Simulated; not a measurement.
# BaAl2Si2: one candidate structure, part 3 of 4

Aim: relax BaAl2Si2 from this start, random cell with space group P2/m (No. 10), and see where it ends.

DFT PBE, scalar-relativistic, plane waves, PAW. The steps go on from the part before.

## Step 4: The relaxation

Input file input.yaml:

```yaml
crystal:
  lattice:
    - [4.5206400299, 0.0, 0.0]
    - [0.0, 5.9165613807, 0.0]
    - [-0.3616994121, 0.0, 4.6530544848]
  atoms:
    - { symbol: Ba, position: [0.0, 0.0, 0.5] }
    - { symbol: Al, position: [0.1718295242, 0.5, 0.7708378087] }
    - { symbol: Al, position: [0.8281704758, 0.5, 0.2291621913] }
    - { symbol: Si, position: [0.5, 0.8024331103, 0.0] }
    - { symbol: Si, position: [0.5, 0.1975668897, 0.0] }
basis:
  ecutwfc: 420
kpoints:
  mp_grid: { grid: [8, 6, 8] }
hamiltonian:
  xc: pbe
scf:
  occupations: { method: gaussian, width: 0.1 }
output:
  forces: true
  stress: true
  eigenvalues: true
  write_density: true
  write_potential: true
  elf: true
  volumetric_format: npy
relax:
  adjacent_minimum: "off"
  f_tol: 0.01
  max_steps: 80
  cell: { stress_tol: 0.05 }
```

Command:

```sh
> dft run input.yaml --threads 1 --pin off --max-ram 2560MiB --backend cpu --events-out ev --progress --plain --runs-dir out
```

The program printed:

```text
Warning: RAYON_NUM_THREADS=1 ignored (pool sized by the plan → 1); use --threads N
[... 10 set-up lines as earlier in the session ...]
Crystal: 5 atoms, lattice volume = 124.454 Å³
Basis set: ecut = 420 eV, 2443 PW (Γ), exchange–correlation on 64×80×64 points (8 copies of the dense FFT grid, shifted against one another)
Bands: 17, of which v1, the nominal top of the filled ones, is band 12 counted from 1 (11 counted from 0)
[... 1 set-up line as earlier in the session ...]
Space group: P2/m (ITA 10), of the structure as read, at distance tolerance 5.0e-5 Å
k-points: 136 of 384
[... 10 set-up lines as earlier in the session ...]
SCF iter   1: F=—  HF=-8296.250124 eV  |F-HF|=—  |Δ(HF+E_count)|=         —  Δρ=2.93e-3  dr2=2.08e-2  ethr=1.77e-3  ⟨swp⟩=7.2  Hψ=15516  notcnv=0
preconditioner: auto → Kerker (q_TF=auto, 2.074 Å⁻¹)  [metal: Δε(μ)=0.017 eV  Ē_g=8.387 eV  σ=0.100 eV  W_gap=0.09  n_scr=18 (ndim 8)  ℏωp=15.6 eV  f_vac=0.000  D(μ)=0.94/eV (n_scr^D=2)]
SCF iter   2: F=—  HF=-8296.246860 eV  |F-HF|=—  |Δ(HF+E_count)|=   3.26e-3  Δρ=1.73e-3  dr2=6.67e-3  ethr=8.66e-5  ⟨swp⟩=1.4  Hψ=3617  notcnv=0
SCF iter   3: F=—  HF=-8296.245454 eV  |F-HF|=—  |Δ(HF+E_count)|=   1.41e-3  Δρ=2.70e-4  dr2=1.89e-4  ethr=2.78e-5  ⟨swp⟩=2.4  Hψ=3141  notcnv=0
SCF iter   4: F=—  HF=-8296.245430 eV  |F-HF|=—  |Δ(HF+E_count)|=   2.42e-5  Δρ=9.46e-5  dr2=2.34e-5  ethr=7.88e-7  ⟨swp⟩=2.4  Hψ=3466  notcnv=0
SCF iter   5: F=—  HF=-8296.245405 eV  |F-HF|=—  |Δ(HF+E_count)|=   2.54e-5  Δρ=1.68e-5  dr2=8.24e-7  ethr=9.74e-8  ⟨swp⟩=2.9  Hψ=3775  notcnv=0
SCF iter   6: F=-8296.245405 eV  HF=-8296.245405 eV  |F-HF|=8.21e-9  |Δ(HF+E_count)|=   8.93e-9  Δρ=3.98e-6  dr2=4.66e-8  ethr=4.17e-10  ⟨swp⟩=11.6  Hψ=19139  notcnv=0
SCF 1 converged in 6 iterations: F = -8296.245405 eV  dr2 = 4.66e-8
relax step   1: F+E_penalty+E_count = -8296.24540488 eV  Δ(F+E_penalty+E_count) = +0.000e0 eV  max|allowed force component| = 1.335e-1 eV/Å  Δτ_max = 0.0000 Å  P = +0.225 GPa  Ω = 124.454 Å³  (6 SCF iters, dr2 threshold 1.00e-7 eV, accepted)
Crystal: 5 atoms, lattice volume = 125.562 Å³
Basis set: ecut = 420 eV, 2471 PW (Γ), exchange–correlation on 64×80×64 points (8 copies of the dense FFT grid, shifted against one another)
Initial density: handed on by an earlier stage of this run
Initial wavefunctions: those handed on with the density
iter 1 solved again at ethr=4.11e-6 eV; its pass at ethr=3.10e-3 eV (dr2=9.85e-4 eV) is discarded
SCF iter   1: F=—  HF=-8296.250656 eV  |F-HF|=—  |Δ(HF+E_count)|=         —  Δρ=6.87e-4  dr2=1.10e-3  ethr=4.11e-6  ⟨swp⟩=1.6  Hψ=16163  notcnv=0
preconditioner: auto → Kerker (q_TF=auto, 2.071 Å⁻¹)  [metal: Δε(μ)=0.012 eV  Ē_g=8.392 eV  σ=0.100 eV  W_gap=0.07  n_scr=18 (ndim 8)  ℏωp=15.5 eV  f_vac=0.000  D(μ)=0.93/eV (n_scr^D=2)]
SCF iter   2: F=—  HF=-8296.250491 eV  |F-HF|=—  |Δ(HF+E_count)|=   1.65e-4  Δρ=4.28e-4  dr2=4.40e-4  ethr=4.11e-6  ⟨swp⟩=1.0  Hψ=2312  notcnv=0
SCF iter   3: F=—  HF=-8296.250369 eV  |F-HF|=—  |Δ(HF+E_count)|=   1.22e-4  Δρ=6.54e-5  dr2=9.52e-6  ethr=1.83e-6  ⟨swp⟩=2.7  Hψ=3729  notcnv=0
SCF iter   4: F=-8296.250369 eV  HF=-8296.250369 eV  |F-HF|=7.76e-8  |Δ(HF+E_count)|=   6.19e-7  Δρ=1.24e-5  dr2=2.73e-7  ethr=2.08e-9  ⟨swp⟩=8.9  Hψ=20084  notcnv=0
SCF 2 converged in 4 iterations: F = -8296.250369 eV  dr2 = 2.73e-7
relax step   2: F+E_penalty+E_count = -8296.25036923 eV  Δ(F+E_penalty+E_count) = -4.964e-3 eV  max|allowed force component| = 5.847e-2 eV/Å  Δτ_max = 0.0109 Å  P = +0.040 GPa  Ω = 125.562 Å³  energy of the carried Pulay correction = -1.514e-4 eV  (4 SCF iters, dr2 threshold 5.00e-7 eV, accepted)
Crystal: 5 atoms, lattice volume = 126.310 Å³
Basis set: ecut = 420 eV, 2481 PW (Γ), exchange–correlation on 64×80×64 points (8 copies of the dense FFT grid, shifted against one another)
iter 1 solved again at ethr=4.85e-6 eV; its pass at ethr=3.10e-3 eV (dr2=1.16e-3 eV) is discarded
SCF iter   1: F=—  HF=-8296.252185 eV  |F-HF|=—  |Δ(HF+E_count)|=         —  Δρ=7.22e-4  dr2=1.27e-3  ethr=4.85e-6  ⟨swp⟩=2.0  Hψ=16026  notcnv=0
preconditioner: auto → Kerker (q_TF=auto, 2.069 Å⁻¹)  [metal: Δε(μ)=0.011 eV  Ē_g=8.388 eV  σ=0.100 eV  W_gap=0.06  n_scr=18 (ndim 8)  ℏωp=15.5 eV  f_vac=0.000  D(μ)=1.00/eV (n_scr^D=2)]
SCF iter   2: F=—  HF=-8296.252000 eV  |F-HF|=—  |Δ(HF+E_count)|=   1.85e-4  Δρ=4.30e-4  dr2=4.58e-4  ethr=4.85e-6  ⟨swp⟩=1.0  Hψ=2312  notcnv=0
SCF iter   3: F=—  HF=-8296.251908 eV  |F-HF|=—  |Δ(HF+E_count)|=   9.15e-5  Δρ=6.18e-5  dr2=1.06e-5  ethr=1.91e-6  ⟨swp⟩=2.6  Hψ=3362  notcnv=0
SCF iter   4: F=—  HF=-8296.251901 eV  |F-HF|=—  |Δ(HF+E_count)|=   6.80e-6  Δρ=1.53e-5  dr2=5.61e-7  ethr=4.43e-8  ⟨swp⟩=2.8  Hψ=3766  notcnv=0
SCF iter   5: F=-8296.251902 eV  HF=-8296.251902 eV  |F-HF|=8.67e-9  |Δ(HF+E_count)|=   7.74e-8  Δρ=4.05e-6  dr2=4.00e-8  ethr=8.90e-10  ⟨swp⟩=11.0  Hψ=19536  notcnv=0
SCF 3 converged in 5 iterations: F = -8296.251902 eV  dr2 = 4.00e-8
relax step   3: F+E_penalty+E_count = -8296.25190151 eV  Δ(F+E_penalty+E_count) = -1.532e-3 eV  max|allowed force component| = 1.332e-2 eV/Å  Δτ_max = 0.0135 Å  P = -0.027 GPa  Ω = 126.310 Å³  energy of the carried Pulay correction = -2.527e-4 eV  (5 SCF iters, dr2 threshold 2.14e-7 eV, accepted)
Crystal: 5 atoms, lattice volume = 126.391 Å³
Basis set: ecut = 420 eV, 2487 PW (Γ), exchange–correlation on 64×80×64 points (8 copies of the dense FFT grid, shifted against one another)
iter 1 solved again at ethr=7.33e-7 eV; its pass at ethr=3.10e-3 eV (dr2=1.76e-4 eV) is discarded
SCF iter   1: F=—  HF=-8296.252164 eV  |F-HF|=—  |Δ(HF+E_count)|=         —  Δρ=3.26e-4  dr2=1.86e-4  ethr=7.33e-7  ⟨swp⟩=2.2  Hψ=16020  notcnv=0
preconditioner: auto → Kerker (q_TF=auto, 2.068 Å⁻¹)  [metal: Δε(μ)=0.005 eV  Ē_g=8.392 eV  σ=0.100 eV  W_gap=0.03  n_scr=18 (ndim 8)  ℏωp=15.5 eV  f_vac=0.000  D(μ)=1.01/eV (n_scr^D=2)]
SCF iter   2: F=—  HF=-8296.252143 eV  |F-HF|=—  |Δ(HF+E_count)|=   2.05e-5  Δρ=1.97e-4  dr2=6.49e-5  ethr=7.33e-7  ⟨swp⟩=1.0  Hψ=2312  notcnv=0
SCF iter   3: F=—  HF=-8296.252121 eV  |F-HF|=—  |Δ(HF+E_count)|=   2.20e-5  Δρ=2.00e-5  dr2=5.53e-7  ethr=2.71e-7  ⟨swp⟩=2.6  Hψ=3380  notcnv=0
SCF iter   4: F=—  HF=-8296.252122 eV  |F-HF|=—  |Δ(HF+E_count)|=   8.77e-7  Δρ=4.75e-6  dr2=3.49e-8  ethr=2.30e-9  ⟨swp⟩=2.5  Hψ=3941  notcnv=0
SCF iter   5: F=-8296.252122 eV  HF=-8296.252122 eV  |F-HF|=5.57e-10  |Δ(HF+E_count)|=   1.17e-8  Δρ=1.12e-6  dr2=2.87e-9  ethr=1.09e-10  ⟨swp⟩=8.1  Hψ=14280  notcnv=0
SCF 4 converged in 5 iterations: F = -8296.252122 eV  dr2 = 2.87e-9
relax step   4: F+E_penalty+E_count = -8296.25212226 eV  Δ(F+E_penalty+E_count) = -2.207e-4 eV  max|allowed force component| = 1.799e-2 eV/Å  Δτ_max = 0.0066 Å  P = -0.014 GPa  Ω = 126.391 Å³  energy of the carried Pulay correction = -2.636e-4 eV  (5 SCF iters, dr2 threshold 2.61e-8 eV, accepted)
Crystal: 5 atoms, lattice volume = 126.291 Å³
Basis set: ecut = 420 eV, 2479 PW (Γ), exchange–correlation on 64×80×64 points (8 copies of the dense FFT grid, shifted against one another)
iter 1 solved again at ethr=2.56e-7 eV; its pass at ethr=3.10e-3 eV (dr2=6.14e-5 eV) is discarded
SCF iter   1: F=—  HF=-8296.252315 eV  |F-HF|=—  |Δ(HF+E_count)|=         —  Δρ=1.98e-4  dr2=6.70e-5  ethr=2.56e-7  ⟨swp⟩=3.0  Hψ=16564  notcnv=0
preconditioner: auto → Kerker (q_TF=auto, 2.069 Å⁻¹)  [metal: Δε(μ)=0.035 eV  Ē_g=8.391 eV  σ=0.100 eV  W_gap=0.19  n_scr=18 (ndim 8)  ℏωp=15.5 eV  f_vac=0.000  D(μ)=1.02/eV (n_scr^D=2)]
SCF iter   2: F=—  HF=-8296.252299 eV  |F-HF|=—  |Δ(HF+E_count)|=   1.62e-5  Δρ=1.24e-4  dr2=2.49e-5  ethr=2.56e-7  ⟨swp⟩=1.0  Hψ=2312  notcnv=0
SCF iter   3: F=—  HF=-8296.252298 eV  |F-HF|=—  |Δ(HF+E_count)|=   1.04e-6  Δρ=1.55e-5  dr2=4.53e-7  ethr=1.04e-7  ⟨swp⟩=2.7  Hψ=3896  notcnv=0
SCF iter   4: F=—  HF=-8296.252298 eV  |F-HF|=—  |Δ(HF+E_count)|=   1.07e-7  Δρ=3.87e-6  dr2=2.94e-8  ethr=1.89e-9  ⟨swp⟩=2.5  Hψ=3836  notcnv=0
SCF iter   5: F=-8296.252298 eV  HF=-8296.252298 eV  |F-HF|=2.26e-10  |Δ(HF+E_count)|=   9.15e-9  Δρ=8.04e-7  dr2=1.41e-9  ethr=8.43e-11  ⟨swp⟩=8.4  Hψ=14628  notcnv=0
SCF 5 converged in 5 iterations: F = -8296.252298 eV  dr2 = 1.41e-9
relax step   5: F+E_penalty+E_count = -8296.25229777 eV  Δ(F+E_penalty+E_count) = -1.755e-4 eV  max|allowed force component| = 1.075e-2 eV/Å  Δτ_max = 0.0030 Å  P = -0.019 GPa  Ω = 126.291 Å³  energy of the carried Pulay correction = -2.502e-4 eV  (5 SCF iters, dr2 threshold 2.02e-8 eV, accepted)
Crystal: 5 atoms, lattice volume = 126.290 Å³
iter 1 solved again at ethr=2.17e-8 eV; its pass at ethr=3.10e-3 eV (dr2=5.20e-6 eV) is discarded
SCF iter   1: F=—  HF=-8296.252325 eV  |F-HF|=—  |Δ(HF+E_count)|=         —  Δρ=4.72e-5  dr2=5.92e-6  ethr=2.17e-8  ⟨swp⟩=2.1  Hψ=15714  notcnv=0
preconditioner: auto → Kerker (q_TF=auto, 2.069 Å⁻¹)  [metal: Δε(μ)=0.032 eV  Ē_g=8.392 eV  σ=0.100 eV  W_gap=0.18  n_scr=18 (ndim 8)  ℏωp=15.5 eV  f_vac=0.000  D(μ)=1.02/eV (n_scr^D=2)]
SCF iter   2: F=—  HF=-8296.252311 eV  |F-HF|=—  |Δ(HF+E_count)|=   1.41e-5  Δρ=2.80e-5  dr2=1.95e-6  ethr=2.17e-8  ⟨swp⟩=2.0  Hψ=3307  notcnv=0
SCF iter   3: F=—  HF=-8296.252311 eV  |F-HF|=—  |Δ(HF+E_count)|=   4.81e-7  Δρ=4.67e-6  dr2=4.83e-8  ethr=8.14e-9  ⟨swp⟩=2.2  Hψ=3333  notcnv=0
SCF iter   4: F=-8296.252311 eV  HF=-8296.252311 eV  |F-HF|=2.76e-10  |Δ(HF+E_count)|=  1.46e-10  Δρ=1.18e-6  dr2=2.90e-9  ethr=3.01e-11  ⟨swp⟩=8.1  Hψ=14133  notcnv=0
SCF 6 converged in 4 iterations: F = -8296.252311 eV  dr2 = 2.90e-9
relax step   6: F+E_penalty+E_count = -8296.25231080 eV  Δ(F+E_penalty+E_count) = -1.302e-5 eV  max|allowed force component| = 1.188e-3 eV/Å  Δτ_max = 0.0008 Å  P = -0.003 GPa  Ω = 126.290 Å³  energy of the carried Pulay correction = -2.500e-4 eV  (4 SCF iters, dr2 threshold 7.23e-9 eV, accepted)
Initial wavefunctions: pseudopotential atomic-orbital guess (no wavefunctions were taken with the density)
iter 1 solved again at ethr=6.35e-7 eV; its pass at ethr=3.10e-3 eV (dr2=1.52e-4 eV) is discarded
SCF iter   1: F=—  HF=-8296.252667 eV  |F-HF|=—  |Δ(HF+E_count)|=         —  Δρ=1.57e-5  dr2=4.16e-8  ethr=6.35e-7  ⟨swp⟩=3.1  Hψ=21539  notcnv=0
eigensolver tolerance schedule: the retry pair's looser diagonalisation over-reported the residual by 3664.81 of it (diagonalisation noise at 3.01 of the residual, at the tolerance the schedule requests for it); recorded, not acted on — ethr = c·dr2/N_el stays at c = 1.0e-1
preconditioner: auto → Kerker (q_TF=auto, 2.069 Å⁻¹)  [metal: Δε(μ)=0.033 eV  Ē_g=8.392 eV  σ=0.100 eV  W_gap=0.18  n_scr=18 (ndim 8)  ℏωp=15.5 eV  f_vac=0.000  D(μ)=1.02/eV (n_scr^D=2)]
SCF iter   2: F=—  HF=-8296.252655 eV  |F-HF|=—  |Δ(HF+E_count)|=   1.15e-5  Δρ=8.38e-6  dr2=1.08e-8  ethr=1.73e-10  ⟨swp⟩=2.9  Hψ=4502  notcnv=0
SCF iter   3: F=—  HF=-8296.252655 eV  |F-HF|=—  |Δ(HF+E_count)|=   2.78e-7  Δρ=2.42e-6  dr2=1.22e-9  ethr=4.51e-11  ⟨swp⟩=2.0  Hψ=3411  notcnv=0
SCF iter   4: F=—  HF=-8296.252655 eV  |F-HF|=—  |Δ(HF+E_count)|=   2.39e-8  Δρ=1.94e-7  dr2=7.38e-11  ethr=5.10e-12  ⟨swp⟩=2.0  Hψ=3585  notcnv=0
SCF iter   5: F=-8296.252655 eV  HF=-8296.252655 eV  |F-HF|=1.82e-12  |Δ(HF+E_count)|=  4.00e-11  Δρ=4.50e-8  dr2=4.49e-12  ethr=1.00e-12  ⟨swp⟩=6.2  Hψ=11108  notcnv=0
SCF 7 converged in 5 iterations: F = -8296.252655 eV  dr2 = 4.49e-12
relax step   7: F+E_penalty+E_count = -8296.25265539 eV  Δ(F+E_penalty+E_count) = -3.446e-4 eV  max|allowed force component| = 1.149e-3 eV/Å  Δτ_max = 0.0000 Å  P = +0.002 GPa  Ω = 126.290 Å³  stress off target by 1.23e-2 GPa  SCF on the basis re-selected at this cell (its energy is not comparable with the rows above)  (5 SCF iters)
basis re-selected at this cell: Δ(F+E_penalty+E_count) = -3.446e-4 eV, ΔP = +0.005 GPa vs the last step (what re-selecting the basis moved, of the pressure what is left beyond the Pulay correction that the steps carried, after the strain that the cell walked since its last selection, with what the two solves' SCF thresholds leave and, on support functions, any second-order correction that the steps lacked; it is no measure of the basis error at this ecutwfc). This SCF's stress stands 1.23e-2 GPa from its target on what of the cell is left free (relax.cell.stress_tol is 5.00e-2 GPa) and its largest allowed force component is 1.15e-3 eV/Å (relax.f_tol is 1.00e-2 eV/Å): within both
SCF converged after 5 iterations
Free energy (F): -8296.252655 eV
Harris-Foulkes:  -8296.252655 eV  (|F-HF|=1.82e-12)
Internal energy: -8296.247564 eV  (E = F + TS)
E sigma→0 (E₀):  -8296.250110 eV
Entropy (-TS):   -0.005092 eV (-1.018 meV/atom)
Fermi energy:    6.811478 eV
--- Per-component energies (eV) ---
  E_band       = -36.109211
  E_kinetic    = 290.064859
  E_local      = -395.015127  (includes V_loc(G=0)·N_el)
  E_nonlocal   = 130.304281
  E_hartree    = 135.223620
  E_xc         = -355.664027
  E_vxc        = -284.082667  (∫ρ·V_xc dr)
  E_paw        = -7185.857561  (= ΣΔE_a)
  E_vpaw       = -47.827798  (= ΣTr[D̂ρ^β])
  E_aug_tail   = 0.000007  (compensation charges beyond the density's cutoff)
  E_ewald      = -915.303616
  E_smearing   = -0.005092  (= −TS)
  E_closure    = 0.000000  (closes the sum)
  Σ components = -8296.252655   (vs F -8296.252655, Δ=0.00e0)
--- Forces (eV/Å), atoms counted from 1 ---
  atom   1  Ba     0.00000000     0.00000000    -0.00000000
  atom   2  Al    -0.00002312    -0.00000000    -0.00028526
  atom   3  Al     0.00002312     0.00000000     0.00028526
  atom   4  Si    -0.00000000    -0.00114870     0.00000000
  atom   5  Si     0.00000000     0.00114870    -0.00000000
  max |Σ_I F_I| component: 5.42e-20 eV/Å
--- Stress (GPa, compression-positive) ---
        0.009003      -0.000000      -0.007471
       -0.000000       0.000907       0.000000
       -0.007470       0.000000      -0.004422
  P = ⅓ Tr σ = 0.0018 GPa (0.018 kbar)
--- Band table (eV; the first three rows and the last of 136) ---
  k-point 0: bands = ["-20.9167", "-6.4383", "-6.2539", "-6.0638", "-3.1518", "0.4892", "0.8865", "3.7269", "4.2172", "5.4592", "5.5111", "5.8690", "8.0172", "8.5661", "8.5746", "9.3936", "9.4094"]
  k-point 1: bands = ["-20.9151", "-6.4303", "-6.3075", "-6.0736", "-3.0342", "0.5652", "0.8594", "3.1846", "4.4734", "5.1394", "5.5106", "6.2618", "7.9096", "7.9604", "8.5478", "9.3551", "9.7221"]
  k-point 2: bands = ["-20.9111", "-6.4430", "-6.4109", "-6.0777", "-2.7444", "0.7668", "0.7934", "2.3634", "4.5054", "4.9785", "5.6413", "6.0675", "7.7627", "7.9515", "8.8214", "9.1613", "10.2506"]
  k-point 135: bands = ["-20.8946", "-6.4350", "-6.4134", "-6.2900", "-2.0418", "-0.7988", "1.2756", "3.5838", "3.7275", "4.3008", "5.1630", "5.1783", "7.4065", "7.9677", "8.8831", "10.1901", "10.3620"]
--- Relaxed structure (6 steps of the walk, 6 accepted, 1 SCFs on fresh bases) ---
  F+E_penalty+E_count = -8296.25265539 eV   max|allowed force component| = 1.149e-3 eV/Å   (the final SCF, on the basis selected at the relaxed cell)
  cell:  # Å, volume = 126.2901 Å³
    - [4.617490648709805, 0.0, -0.0338642733203682]
    - [0.0, 5.923499060274838, 0.0]
    - [-0.4043046891092204, 0.0, 4.620232392305662]
  atoms:
    - { symbol: Ba, position: [-6.938893903907228e-18, -1.4659895878335065e-20, 0.5] }
    - { symbol: Al, position: [0.17043855042942826, 0.5, 0.7755100418536939] }
    - { symbol: Al, position: [0.8295614495705718, 0.5, 0.2244899581463063] }
    - { symbol: Si, position: [0.5, 0.8042963029259782, -4.336808689942018e-19] }
    - { symbol: Si, position: [0.5, 0.19570369707402188, -4.336808689942018e-19] }
```

Wall time 67 s (1 thread of Intel Xeon 6975P-C (Granite Rapids), shared host); peak memory 0.63 GiB.

Step by step:

| step | energy from step 1 (eV/cell) | largest force component (eV/Å) | pressure (GPa) | volume (Å³) |
| --- | --- | --- | --- | --- |
| 1 | 0.0000 | 0.1335 | 0.23 | 124.45 |
| 2 | -0.0050 | 0.0585 | 0.04 | 125.56 |
| 3 | -0.0065 | 0.0133 | -0.03 | 126.31 |
| 4 | -0.0067 | 0.0180 | -0.01 | 126.39 |
| 5 | -0.0069 | 0.0108 | -0.02 | 126.29 |
| 6 | -0.0069 | 0.0012 | 0.00 | 126.29 |
| 7 | -0.0073 | 0.0011 | 0.00 | 126.29 |

Step 1 is the start. Step 7 repeats the geometry before it on a plane-wave basis chosen anew for that cell, so its energy need not be comparable with the rows above.

|  | before | after | change |
| --- | --- | --- | --- |
| a (Å) | 4.521 | 4.618 | +2.1 % |
| b (Å) | 5.917 | 5.923 | +0.1 % |
| c (Å) | 4.667 | 4.638 | -0.6 % |
| β (°) | 94.44 | 95.42 | +1.0 % |
| volume (Å³/atom) | 24.89 | 25.26 | +1.5 % |
| shortest distance (Å) | 2.338 | 2.319 | -0.8 % |
| space group (0.01 Å) | P2/m | P2/m | same |

Forces and stress were held to the start's 4 operations: a distortion of lower symmetry was not tested.

Density in a lattice plane of the grid's cell (edges 4.62 and 4.64 Å, at 0.500 of the third edge), which holds Al.

Ten even steps from ' ' (0.03 e/Å³) to '@' (0.26 e/Å³):
```
@@@@%%##**++++******++======--------====++**##%%
%%%%##++==--==++******++==--::::::::::--==++**%%
##**==::::::::==******==--::::........::--==**##
**==::......::--++**++==::::....    ....::==++**
**==::......::--++++==--::..          ..::--++**
##++--::::::::--====--::..            ..::--++##
%%%%**++==========--::..            ....::==**##
@@@@@@%%**++++==--::..              ..::--==**%%
@@@@@@%%##++==--::..              ..::--==++##%%
@@@@%%##++==--::..              ..::--==++##%%@@
@@%%##++==--::..              ..::--==++##%%@@@@
@@%%**==--::..              ..::--==++++**%%@@@@
%%##**==::....            ..::--==========++**%%
####++--::..            ..::--====--::::::::--++
****++--::..          ..::--==++++--::......::==
****++==::....    ....::::==++**++--::......::==
####**==--::........::::--==******==::::::::==**
%%%%**++==--::::::::::--==++******++==--==++##%%
@@%%##**++====--------======++******++++**##%%@@
@@@@%%##****++++++==============++++++****##%%@@
```
Columns run along the first of these edges and rows up along the second, over one cell in 24 and 20 even steps from the bottom left corner. Atoms in the plane (fractional): Al at (0.17, 0.78), Al at (0.83, 0.22).

ELF in the same plane.

Ten even steps from ' ' (0.02) to '@' (0.95):
```
@@@@%%**--::::::------::::......::::--==++##%%%%
%%%%++::..    ..--------::..........::--++**%%%%
##++..  ..      ::====--::......  ....::==**##%%
++::  ::==--    ::====--::....      ..::==++**##
++..  ::----    ::====--::..        ..::==++****
##==..  ..    ..--==--::....        ..::==**####
%%%%++--::::::--====--::..        ..::--++##%%%%
@@@@@@%%##**++++==--::..          ..--++##%%@@@@
@@@@@@@@@@%%**++==::..          ..--++**%%@@@@@@
@@@@@@@@%%##**==--..          ..--==**##%%@@@@@@
@@@@@@@@%%**++--..          ..::==++**%%@@@@@@@@
@@@@@@%%##++--..          ..::--==++++**##%%@@@@
%%%%%%##++--::..        ..::--====--::::::--++%%
######**==::..        ....::--==--..    ..  ..==
++****++==::..        ..::--====::    ----::  ..
++##**++==::..      ....::--====::    --==::  ::
##%%##**==::....  ......::--====::      ..  ..++
%%%%%%**++--::..........::--------..    ..::++%%
@@%%%%##++==--::::......::::------::::::--**%%@@
@@@@%%##**==----::::::::::::::::::----==**##%%@@
```
Columns run along the first of these edges and rows up along the second, over one cell in 24 and 20 even steps from the bottom left corner. Atoms in the plane (fractional): Al at (0.17, 0.78), Al at (0.83, 0.22).

Both are smooth fields of the valence electrons: close to the nuclei they are not physical.

The highest ELF values outside the cores: 0.95 on the Al–Al line, 1.2 Å from Al; 0.92 on the Si–Al line, 1.1 Å from Si; 0.85 on the Si–Si line, 1.2 Å from Si.

(Continued in part 4 of 4.)
